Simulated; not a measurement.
# Sn2Ge61P defect cell: relaxing cell and atoms, part 3 of 3

Aim: for Sn2Ge61P defect cell, 3 runs in a chain (relaxing cell and atoms).

DFT PBEsol, scalar-relativistic, plane waves, PAW, and further levels as typed in the inputs. The steps go on from the part before.

### 4 Relaxing cell and atoms

Against the reference cell of the series, the lattice is replaced; atoms are rattled by 0.01 Å.

input.yaml reads:

```yaml
crystal:
  lattice:
    - [11.3512698, 0.0, 0.0]
    - [0.0, 11.3512698, 0.0]
    - [0.0, 0.0, 11.3512698]
  atoms:
    - { symbol: Sn, position: [0.0003887032, 0.7497085171, 0.252141409] }
    - { symbol: Sn, position: [-0.0002220828, 9.65617e-05, 0.5013941005] }
    - { symbol: P, position: [-0.0008009962, -0.0005212075, 0.0001652707] }
    - { symbol: Ge, position: [-0.0002906018, 0.2489492236, 0.2498195123] }
    - { symbol: Ge, position: [0.2496838865, 0.0005316336, 0.24853339] }
    - { symbol: Ge, position: [0.2493831712, 0.2510143279, 0.0016362319] }
    - { symbol: Ge, position: [0.1236687132, 0.125568084, 0.1241361249] }
    - { symbol: Ge, position: [0.1242451478, 0.3742319104, 0.374627788] }
    - { symbol: Ge, position: [0.3758778223, 0.1256276137, 0.3750521036] }
    - { symbol: Ge, position: [0.3746799381, 0.3750028973, 0.1249066797] }
    - { symbol: Ge, position: [0.0006986472, 0.2494436115, 0.7499945425] }
    - { symbol: Ge, position: [0.2499109636, -4.60813e-05, 0.7502195505] }
    - { symbol: Ge, position: [0.2501741304, 0.2511759465, 0.4999234662] }
    - { symbol: Ge, position: [0.1263756455, 0.1247305561, 0.6245791383] }
    - { symbol: Ge, position: [0.1250887462, 0.3753131266, 0.8752375174] }
    - { symbol: Ge, position: [0.3761381664, 0.1260037141, 0.8754355816] }
    - { symbol: Ge, position: [0.3747037016, 0.3749113629, 0.6262451453] }
    - { symbol: Ge, position: [0.0001949157, 0.498845263, -0.0006074785] }
    - { symbol: Ge, position: [0.2494912347, 0.5010150448, 0.249905593] }
    - { symbol: Ge, position: [0.2519910607, 0.7505784546, 0.0001099497] }
    - { symbol: Ge, position: [0.1246161628, 0.6258564498, 0.1247879434] }
    - { symbol: Ge, position: [0.1242739813, 0.8755005015, 0.3750112396] }
    - { symbol: Ge, position: [0.3760475134, 0.6249351673, 0.372480733] }
    - { symbol: Ge, position: [0.3756953992, 0.8733457878, 0.1263555806] }
    - { symbol: Ge, position: [0.0016045471, 0.499623803, 0.4989739457] }
    - { symbol: Ge, position: [-0.0012307645, 0.7507687727, 0.7498219422] }
    - { symbol: Ge, position: [0.2494728696, 0.4997855573, 0.7518398952] }
    - { symbol: Ge, position: [0.2503056216, 0.7506569547, 0.5006844235] }
    - { symbol: Ge, position: [0.125897187, 0.6259350068, 0.6243741084] }
    - { symbol: Ge, position: [0.1248104284, 0.8743298016, 0.8743734946] }
    - { symbol: Ge, position: [0.3760056212, 0.6245579741, 0.8749302709] }
    - { symbol: Ge, position: [0.3743896486, 0.8744772367, 0.6256944051] }
    - { symbol: Ge, position: [0.4996075946, -0.000424728, 0.0004348039] }
    - { symbol: Ge, position: [0.5004409087, 0.2506980916, 0.2501504364] }
    - { symbol: Ge, position: [0.7484550267, 0.0005552652, 0.2504390075] }
    - { symbol: Ge, position: [0.7508969372, 0.2492542961, 0.0022207274] }
    - { symbol: Ge, position: [0.6239143187, 0.1256404158, 0.1250404847] }
    - { symbol: Ge, position: [0.6245708563, 0.3757189789, 0.3747520717] }
    - { symbol: Ge, position: [0.8729424136, 0.1239716759, 0.3754031779] }
    - { symbol: Ge, position: [0.8769715553, 0.3736950718, 0.1249850719] }
    - { symbol: Ge, position: [0.5012780364, 0.0005346277, 0.4996690935] }
    - { symbol: Ge, position: [0.4987473432, 0.2484308793, 0.7493411259] }
    - { symbol: Ge, position: [0.7496754464, -0.0019813802, 0.7485079422] }
    - { symbol: Ge, position: [0.7502675018, 0.2496396946, 0.4993350254] }
    - { symbol: Ge, position: [0.6246409924, 0.1242841111, 0.6258171035] }
    - { symbol: Ge, position: [0.6264447318, 0.3768267697, 0.8756253026] }
    - { symbol: Ge, position: [0.8756582106, 0.1262889267, 0.8765315016] }
    - { symbol: Ge, position: [0.876290785, 0.3760679716, 0.6244408974] }
    - { symbol: Ge, position: [0.4985907317, 0.5007727354, -8.26625e-05] }
    - { symbol: Ge, position: [0.4999509561, 0.7492164571, 0.2488539155] }
    - { symbol: Ge, position: [0.7512352509, 0.5004097348, 0.2490617502] }
    - { symbol: Ge, position: [0.7503439444, 0.7502692211, 0.0004597279] }
    - { symbol: Ge, position: [0.6269674194, 0.6249694289, 0.1238727048] }
    - { symbol: Ge, position: [0.6250321926, 0.8744305865, 0.3754832656] }
    - { symbol: Ge, position: [0.8751854792, 0.6253052537, 0.3745004513] }
    - { symbol: Ge, position: [0.8753644339, 0.8745504855, 0.1254556841] }
    - { symbol: Ge, position: [0.4997348269, 0.4990147301, 0.5004391787] }
    - { symbol: Ge, position: [0.4993779605, 0.7512719996, 0.7503902262] }
    - { symbol: Ge, position: [0.750412029, 0.5000892806, 0.7499477134] }
    - { symbol: Ge, position: [0.7478974178, 0.7510766818, 0.4992829771] }
    - { symbol: Ge, position: [0.6258424272, 0.6244374986, 0.6248739115] }
    - { symbol: Ge, position: [0.624802498, 0.8740851286, 0.8748487314] }
    - { symbol: Ge, position: [0.8754196413, 0.624635126, 0.8738863948] }
    - { symbol: Ge, position: [0.8744950208, 0.8752200787, 0.6260106377] }
scf:
  occupations: { method: gaussian, width: 0.05 }
output:
  forces: true
  stress: false
  eigenvalues: true
hamiltonian:
  xc: r2scan
relax:
  f_tol: 0.01
  max_steps: 80
  cell: { stress_tol: 0.03, fix: [a, b, angles] }
kpoints:
  mp_grid: { grid: [2, 2, 2] }
```

Run with:

```
> dft run input.yaml --threads 8 --pin off --max-ram 24576MiB --backend cpu --events-out ev --progress --plain --runs-dir out
```

Output:

```text
Warning: RAYON_NUM_THREADS=8 ignored (pool sized by the plan → 8); use --threads N
[... 11 set-up lines as earlier in the session ...]
Crystal: 64 atoms, lattice volume = 1462.626 Å³
Basis set: ecut = 500 eV, 37193 PW (Γ), exchange–correlation on 360×360×360 points (64 copies of the dense FFT grid, shifted against one another)
Bands: 533, of which v1, the nominal top of the filled ones, is band 444 counted from 1 (443 counted from 0)
[... 2 set-up lines as earlier in the session ...]
k-points: 8
[... 13 set-up lines as earlier in the session ...]
SCF iter   1: F=—  HF=-275311.088228 eV  |F-HF|=—  |Δ(HF+E_count)|=         —  Δρ=6.29e-3  dr2=2.54e-1  dr2_τ=1.52e-1  ethr=1.77e-3  ⟨swp⟩=6.8  Hψ=15662  notcnv=0  defer=13
preconditioner: auto → LDOS  [insulator: Δε(μ)=0.091 eV  Ē_g=23.179 eV  σ=0.050 eV  W_gap=0.80  n_scr=388 (ndim 8)  ℏωp=28.9 eV  f_vac=0.073  D(μ)=2.87/eV (n_scr^D=6)  ε∞_Penn≈2.6  β→1.0]
SCF iter   2: F=—  HF=-275311.801124 eV  |F-HF|=—  |Δ(HF+E_count)|=   7.13e-1  Δρ=5.54e-3  dr2=3.24e-1  dr2_τ=3.82e-3  ethr=2.87e-5  ⟨swp⟩=3.0  Hψ=8981  notcnv=0  defer=659
SCF iter   3: F=—  HF=-275311.371800 eV  |F-HF|=—  |Δ(HF+E_count)|=   4.29e-1  Δρ=2.64e-4  dr2=1.94e-3  dr2_τ=1.66e-5  ethr=2.87e-5  ⟨swp⟩=2.0  Hψ=7210  notcnv=0  defer=659
SCF iter   4: F=—  HF=-275311.372468 eV  |F-HF|=—  |Δ(HF+E_count)|=   6.68e-4  Δρ=2.04e-4  dr2=3.36e-3  dr2_τ=1.17e-5  ethr=2.18e-7  ⟨swp⟩=3.0  Hψ=7478  notcnv=0  defer=659
SCF iter   5: F=—  HF=-275311.371738 eV  |F-HF|=—  |Δ(HF+E_count)|=   7.30e-4  Δρ=5.22e-5  dr2=2.32e-4  dr2_τ=9.60e-7  ethr=2.18e-7  ⟨swp⟩=3.0  Hψ=8231  notcnv=0  defer=659
SCF iter   6: F=—  HF=-275311.371682 eV  |F-HF|=—  |Δ(HF+E_count)|=   5.67e-5  Δρ=1.73e-5  dr2=1.68e-5  dr2_τ=9.02e-8  ethr=2.62e-8  ⟨swp⟩=2.0  Hψ=4715  notcnv=0  defer=659
SCF iter   7: F=—  HF=-275311.371845 eV  |F-HF|=—  |Δ(HF+E_count)|=   1.63e-4  Δρ=3.20e-6  dr2=2.95e-7  dr2_τ=3.10e-9  ethr=1.89e-9  ⟨swp⟩=2.6  Hψ=7028  notcnv=0  defer=659
SCF iter   8: F=-275311.371845 eV  HF=-275311.371845 eV  |F-HF|=3.57e-8  |Δ(HF+E_count)|=   4.58e-8  Δρ=1.16e-6  dr2=5.87e-8  dr2_τ=4.51e-10  ethr=1.13e-11  ⟨swp⟩=12.5  Hψ=23378  notcnv=0
SCF 1 converged in 8 iterations: F = -275311.371845 eV  dr2 = 5.87e-8
relax step   1: F+E_penalty+E_count = -275311.37184471 eV  Δ(F+E_penalty+E_count) = +0.000e0 eV  max|allowed force component| = 2.080e0 eV/Å  Δτ_max = 0.0000 Å  P = +1.533 GPa  Ω = 1462.626 Å³  fix = [a, b, alpha, beta, gamma]  reactions: a +1.549, b +1.521 GPa; alpha +0.110, beta +0.010, gamma -0.075 GPa/rad  (8 SCF iters, dr2 threshold 1.00e-7 eV, accepted)
[... 15 lines left out ...]
relax step   2: F+E_penalty+E_count = -275312.32024523 eV  Δ(F+E_penalty+E_count) = -9.484e-1 eV  max|allowed force component| = 3.477e-1 eV/Å  Δτ_max = 0.1959 Å  P = +0.251 GPa  Ω = 1482.887 Å³  energy of the carried Pulay correction = -6.068e-3 eV  fix = [a, b, alpha, beta, gamma]  reactions: a +0.618, b +0.597 GPa; alpha +0.034, beta -0.008, gamma -0.003 GPa/rad  (8 SCF iters, dr2 threshold 6.40e-6 eV, accepted)
[... 23 lines left out ...]
relax step   4: F+E_penalty+E_count = -275312.40250279 eV  Δ(F+E_penalty+E_count) = -1.727e-2 eV  max|allowed force component| = 1.956e-2 eV/Å  Δτ_max = 0.0169 Å  P = +0.539 GPa  Ω = 1477.316 Å³  energy of the carried Pulay correction = -4.408e-3 eV  fix = [a, b, alpha, beta, gamma]  reactions: a +0.813, b +0.783 GPa; alpha +0.053, beta -0.007, gamma +0.005 GPa/rad  (6 SCF iters, dr2 threshold 1.13e-6 eV, accepted)
[... 21 lines left out ...]
relax step   6: F+E_penalty+E_count = -275312.40701019 eV  Δ(F+E_penalty+E_count) = -4.398e-3 eV  max|allowed force component| = 2.537e-3 eV/Å  Δτ_max = 0.0000 Å  P = +0.530 GPa  Ω = 1477.556 Å³  fix = [a, b, alpha, beta, gamma]  reactions: a +0.807, b +0.777 GPa; alpha +0.056, beta -0.007, gamma +0.006 GPa/rad  stress off target by 4.82e-3 GPa on what of the cell is left free  SCF on the basis re-selected at this cell (its energy is not comparable with the rows above)  (6 SCF iters)
[... 1 line left out ...]
SCF converged after 6 iterations
Free energy (F): -275312.407010 eV
Harris-Foulkes:  -275312.407010 eV  (|F-HF|=2.33e-10)
Internal energy: -275312.402366 eV  (E = F + TS)
E sigma→0 (E₀):  -275312.404688 eV
Entropy (-TS):   -0.004645 eV (-0.073 meV/atom)
Fermi energy:    8.692274 eV
--- Per-component energies (eV) ---
  E_band       = -10020.785127
  E_kinetic    = 7216.021375
  E_local      = -154429.222511  (includes V_loc(G=0)·N_el)
  E_nonlocal   = 25580.998747
  E_hartree    = 68185.134383
  E_xc         = -5022.334277
  E_vxc        = -4416.329776  (∫ρ·V_xc dr)
  E_paw        = -132972.305415  (= ΣΔE_a)
  E_vpaw       = -20591.740805  (= ΣTr[D̂ρ^β])
  E_aug_tail   = 0.000966  (compensation charges beyond the density's cutoff)
  E_vtau       = 249.218031  (kinetic-family band-sum trace: ∫τ·v_τ [+ j·A + Jᵃ·Aᵃ] dr)
  E_ewald      = -83805.843720
  E_core_change = -64.851914  (= ΣΔE_core)
  E_smearing   = -0.004645  (= −TS)
  E_closure    = 0.000000  (closes the sum)
  Σ components = -275312.407010   (vs F -275312.407010, Δ=0.00e0)
--- Forces (eV/Å), atoms counted from 1 ---
  atom   1  Sn    -0.00062868    -0.00223737    -0.00044431
  atom   2  Sn    -0.00130795     0.00175297     0.00126512
  atom   3  P     -0.00035461     0.00114107    -0.00038776
  atom   4  Ge     0.00007052    -0.00020707    -0.00028062
  atom   5  Ge    -0.00007060     0.00113012    -0.00192731
  atom   6  Ge     0.00063379    -0.00054564     0.00051255
  atom   7  Ge     0.00023042     0.00027590    -0.00011401
  atom   8  Ge    -0.00006882    -0.00036254    -0.00051816
  atom   9  Ge     0.00051487    -0.00026014     0.00131230
  atom  10  Ge    -0.00143903    -0.00061034    -0.00142307
  atom  11  Ge     0.00036402     0.00042673    -0.00017628
  atom  12  Ge    -0.00065516     0.00057884     0.00026959
  atom  13  Ge    -0.00082815    -0.00047732     0.00057084
  atom  14  Ge    -0.00025378    -0.00131643    -0.00153265
  atom  15  Ge     0.00207115     0.00024491    -0.00029358
  atom  16  Ge     0.00015490     0.00042333    -0.00017626
  atom  17  Ge    -0.00032832     0.00062007     0.00017389
  atom  18  Ge    -0.00025323    -0.00020350    -0.00000945
  atom  19  Ge    -0.00052857     0.00091944     0.00017311
  atom  20  Ge    -0.00068967     0.00017923     0.00027343
  atom  21  Ge    -0.00088045     0.00089088     0.00116249
  atom  22  Ge    -0.00167269    -0.00021015     0.00056916
  atom  23  Ge     0.00029022     0.00000545    -0.00161078
  atom  24  Ge    -0.00067239    -0.00117188    -0.00023287
  atom  25  Ge    -0.00016409     0.00006362    -0.00025992
  atom  26  Ge    -0.00016751     0.00015565     0.00120392
  atom  27  Ge     0.00071259    -0.00011493     0.00001074
  atom  28  Ge     0.00082457    -0.00138703     0.00058500
  atom  29  Ge    -0.00036157     0.00024391     0.00038888
  atom  30  Ge     0.00037001     0.00021390    -0.00037147
  atom  31  Ge     0.00021041    -0.00024442    -0.00016614
  atom  32  Ge    -0.00096398     0.00194980    -0.00010346
  atom  33  Ge    -0.00068125     0.00017774    -0.00042426
  atom  34  Ge     0.00040520     0.00114850    -0.00031571
  atom  35  Ge    -0.00055805     0.00115589     0.00136313
  atom  36  Ge     0.00009285     0.00055911     0.00019462
  atom  37  Ge     0.00014996    -0.00018445    -0.00062077
  atom  38  Ge     0.00043085     0.00005233     0.00023755
  atom  39  Ge     0.00164600    -0.00107262     0.00157117
  atom  40  Ge    -0.00071044    -0.00122123     0.00026878
  atom  41  Ge     0.00001433    -0.00093752    -0.00016451
  atom  42  Ge     0.00021817    -0.00029037     0.00020138
  atom  43  Ge    -0.00011516    -0.00029046    -0.00088165
  atom  44  Ge     0.00014962    -0.00145905    -0.00009162
  atom  45  Ge     0.00021547     0.00026151     0.00028815
  atom  46  Ge     0.00024196     0.00011023    -0.00016249
  atom  47  Ge     0.00065850    -0.00063617     0.00106507
  atom  48  Ge    -0.00083403     0.00048838     0.00024482
  atom  49  Ge     0.00020503    -0.00001507     0.00050322
  atom  50  Ge     0.00058329     0.00039248     0.00017423
  atom  51  Ge    -0.00011399     0.00078775    -0.00074402
  atom  52  Ge    -0.00067805    -0.00181580    -0.00009031
  atom  53  Ge    -0.00031431    -0.00001424    -0.00019394
  atom  54  Ge    -0.00154799     0.00031314    -0.00019030
  atom  55  Ge     0.00222668     0.00091759    -0.00112811
  atom  56  Ge     0.00253650    -0.00173921     0.00099936
  atom  57  Ge    -0.00046310    -0.00052390    -0.00004522
  atom  58  Ge     0.00022333    -0.00018824     0.00019460
  atom  59  Ge     0.00007966     0.00008134     0.00045146
  atom  60  Ge    -0.00033139     0.00008789    -0.00038598
  atom  61  Ge     0.00016267    -0.00041020     0.00069169
  atom  62  Ge     0.00044093     0.00035969     0.00035917
  atom  63  Ge    -0.00028960     0.00039691    -0.00090293
  atom  64  Ge     0.00178604     0.00163582    -0.00090784
  max |Σ_I F_I| component: 1.21e-5 eV/Å
--- Stress (GPa, compression-positive) ---
        0.807112      -0.006145       0.006602
       -0.006145       0.776905      -0.056472
        0.006602      -0.056472       0.004816
  P = ⅓ Tr σ = 0.5296 GPa (5.296 kbar)
--- Band table (eV; the first three rows and the last of 8) ---
[... 4 lines left out ...]
--- Relaxed structure (5 steps of the walk, 5 accepted, 1 SCFs on fresh bases) ---
  F+E_penalty+E_count = -275312.40701019 eV   max|allowed force component| = 2.537e-3 eV/Å   (the final SCF, on the basis selected at the relaxed cell)
  cell:  # Å, volume = 1477.5562 Å³
    - [11.3512698, -4.379405437392388e-145, 5.07303633049353e-145]
    - [-4.379405437392388e-145, 11.3512698, 3.1710192126787686e-143]
    - [5.07303633049353e-145, 3.1710192126787686e-143, 11.46714031772149]
  atoms:
    - { symbol: Sn, position: [0.001675860901030145, 0.7485064109227481, 0.24832124942344622] }
    - { symbol: Sn, position: [-0.00021007831155878484, 0.001663282146288417, 0.5016467401633515] }
    - { symbol: P, position: [-0.00030924267940648283, 0.0021981983180221704, -0.002130785278703361] }
    - { symbol: Ge, position: [-0.0020048261373093483, 0.2515297190046494, 0.24749237900155555] }
    - { symbol: Ge, position: [0.2538185275332372, 0.00019329132214482433, 0.24752054220180744] }
    - { symbol: Ge, position: [0.2496441568267835, 0.24952926634806874, -0.001692068657069961] }
    - { symbol: Ge, position: [0.12352182970771224, 0.12377932631985505, 0.12348772084976174] }
    - { symbol: Ge, position: [0.1251866508307647, 0.3743670470531007, 0.3744169730417947] }
    - { symbol: Ge, position: [0.37563044946066176, 0.12631545550602852, 0.374618665533759] }
    - { symbol: Ge, position: [0.37559863232503543, 0.37345316344381196, 0.12543855760855596] }
    - { symbol: Ge, position: [0.002185130824920982, 0.2511819517183964, 0.7526467891281886] }
    - { symbol: Ge, position: [0.2516438495062886, 0.0020217560581466854, 0.7524696786024911] }
    - { symbol: Ge, position: [0.2522117040681386, 0.25237494297524654, 0.5000794128956261] }
    - { symbol: Ge, position: [0.13179794026474867, 0.1324358226589171, 0.6314734049189494] }
    - { symbol: Ge, position: [0.1252901173319566, 0.37581986366341946, 0.8749138269158974] }
    - { symbol: Ge, position: [0.3767859580855688, 0.1253030393793943, 0.8757837528433574] }
    - { symbol: Ge, position: [0.3761417078289482, 0.3761630912039235, 0.6249187509314134] }
    - { symbol: Ge, position: [0.00025440183733054644, 0.49812417172917395, -0.0018575396294437403] }
    - { symbol: Ge, position: [0.2522236152235399, 0.49771901764092047, 0.25006625949547323] }
    - { symbol: Ge, position: [0.25129645397695527, 0.7504231024795704, -0.0001779647101269578] }
    - { symbol: Ge, position: [0.1317371442815753, 0.6168230441493809, 0.11795829347740919] }
    - { symbol: Ge, position: [0.1392537532181642, 0.874803135835521, 0.3760283431798375] }
    - { symbol: Ge, position: [0.3764643472082983, 0.6237850500565524, 0.3750174185937648] }
    - { symbol: Ge, position: [0.3770575843064467, 0.8746016845827046, 0.12424137842730312] }
    - { symbol: Ge, position: [-9.557122319453121e-5, 0.4978910952229827, 0.5021904021375716] }
    - { symbol: Ge, position: [-0.002003201943412469, 0.7485502744983714, 0.7524703192360552] }
    - { symbol: Ge, position: [0.2502432986406784, 0.500273438072088, 0.7497087323662901] }
    - { symbol: Ge, position: [0.25480033549189895, 0.7477029457147523, 0.5022887239680357] }
    - { symbol: Ge, position: [0.12526552081286477, 0.625682009669934, 0.6256640008238986] }
    - { symbol: Ge, position: [0.12346306140807611, 0.8766034126444421, 0.8762168245960075] }
    - { symbol: Ge, position: [0.3752675030880225, 0.6256379105841634, 0.8738135650168973] }
    - { symbol: Ge, position: [0.375988727292007, 0.8748196412684006, 0.6265899076674735] }
    - { symbol: Ge, position: [0.49980164697669627, 5.213809584690313e-5, -0.00011979206577314722] }
    - { symbol: Ge, position: [0.4997862606681111, 0.25030881487233686, 0.25034619698389476] }
    - { symbol: Ge, position: [0.7464512960402697, 0.0039024014931725863, 0.2469893113907531] }
    - { symbol: Ge, position: [0.7504062013766136, 0.24985751718521754, 0.0016261722108253354] }
    - { symbol: Ge, position: [0.6220571227994592, 0.12636089054407618, 0.12400525414937809] }
    - { symbol: Ge, position: [0.6229380895984488, 0.3751754859635478, 0.37524207684980626] }
    - { symbol: Ge, position: [0.8682179152080218, 0.13168988129132322, 0.3688692579499101] }
    - { symbol: Ge, position: [0.8749524719804024, 0.37688606943001496, 0.12434421864089787] }
    - { symbol: Ge, position: [0.5003519574919894, 3.306571626191484e-5, 0.49988897299915175] }
    - { symbol: Ge, position: [0.5003394484104879, 0.25025793267974106, 0.7497159579534702] }
    - { symbol: Ge, position: [0.7483898128534171, -0.00193384472778201, 0.7521755551894482] }
    - { symbol: Ge, position: [0.7478606907395203, 0.25200313367089, 0.49995529581262393] }
    - { symbol: Ge, position: [0.6256024397588092, 0.12525726061018055, 0.6253332755310694] }
    - { symbol: Ge, position: [0.62565879095427, 0.3744548721448536, 0.874607834960259] }
    - { symbol: Ge, position: [0.8764565874652894, 0.12436440702166611, 0.8755971906980972] }
    - { symbol: Ge, position: [0.874906626827093, 0.37317316083426016, 0.626693027407693] }
    - { symbol: Ge, position: [0.5003370137931195, 0.5001838704909605, 9.944220051436298e-5] }
    - { symbol: Ge, position: [0.500339525073848, 0.7497640869194342, 0.2502978765501202] }
    - { symbol: Ge, position: [0.7478276364114472, 0.4984849655866567, 0.2505533314897325] }
    - { symbol: Ge, position: [0.7488867880795855, 0.7509530904709459, -0.003433666673949332] }
    - { symbol: Ge, position: [0.6258515976597413, 0.6260242476413633, 0.1256405116411667] }
    - { symbol: Ge, position: [0.6255945848046242, 0.8746487920082594, 0.3742765424066989] }
    - { symbol: Ge, position: [0.8681035587782967, 0.618959553079754, 0.38160118140952787] }
    - { symbol: Ge, position: [0.8709060389828802, 0.8834248424649428, 0.1169485847347353] }
    - { symbol: Ge, position: [0.49984232953956104, 0.4998144649090016, 0.5000649094670797] }
    - { symbol: Ge, position: [0.4997823419418283, 0.7496807866876775, 0.7500701179238742] }
    - { symbol: Ge, position: [0.7498202897541341, 0.49958896319808566, 0.7499976071824426] }
    - { symbol: Ge, position: [0.7453022943677374, 0.7475429143375175, 0.502176541438019] }
    - { symbol: Ge, position: [0.6226234405977308, 0.6235550831934675, 0.6260946952722015] }
    - { symbol: Ge, position: [0.6223443490066719, 0.8748558912664336, 0.8749240775357537] }
    - { symbol: Ge, position: [0.8749792610332342, 0.6233573013695587, 0.8758269733998592] }
    - { symbol: Ge, position: [0.8681802666398912, 0.8679510660592152, 0.6307291925900912] }
```

Run time: 8.3 min. Hardware: 8 threads of Intel Xeon 6975P-C (Granite Rapids), shared host; peak memory 18 GiB.

The steps of the relaxation:

| step | E - E(step 1) (eV/cell) | largest force component (eV/Å) | pressure (GPa) | volume (Å³) |
| --- | --- | --- | --- | --- |
| 1 | 0.0000 | 2.0799 | 1.53 | 1462.63 |
| 2 | -0.9484 | 0.3477 | 0.25 | 1482.89 |
| 3 | -1.0134 | 0.1347 | 0.64 | 1475.52 |
| 4 | -1.0307 | 0.0196 | 0.54 | 1477.32 |
| 5 | -1.0308 | 0.0025 | 0.53 | 1477.56 |
| 6 | -1.0352 | 0.0025 | 0.53 | 1477.56 |

Step 1 is the start. Step 6 repeats the geometry before it on a plane-wave basis chosen anew for that cell, so its energy need not be comparable with the rows above.

|  | before | after | change |
| --- | --- | --- | --- |
| a (Å) | 11.351 | 11.351 | 0.0 % |
| b (Å) | 11.351 | 11.351 | 0.0 % |
| c (Å) | 11.351 | 11.467 | +1.0 % |
| volume (Å³/atom) | 22.85 | 23.09 | +1.0 % |
| shortest distance (Å) | 2.425 | 2.412 | -0.5 % |
| space group (0.01 Å) | P1 | P1 | same |

### 5 The runs side by side

This closing draws on all 3 parts.

```
step   level  energy above the lowest (eV)  gap on the mesh (eV)     time
   2  PBEsol                           n/a                  0.00    5 min
   3  r2SCAN                         0.000                  0.00  8.2 min
   4  r2SCAN                         0.043                  0.00  8.3 min
```

Energies compare only among runs of one formula, size, charge, level and basis; each such set counts from its lowest member.

What this shows: The rows set the runs side by side; convergence of the settings was not tested in this session.
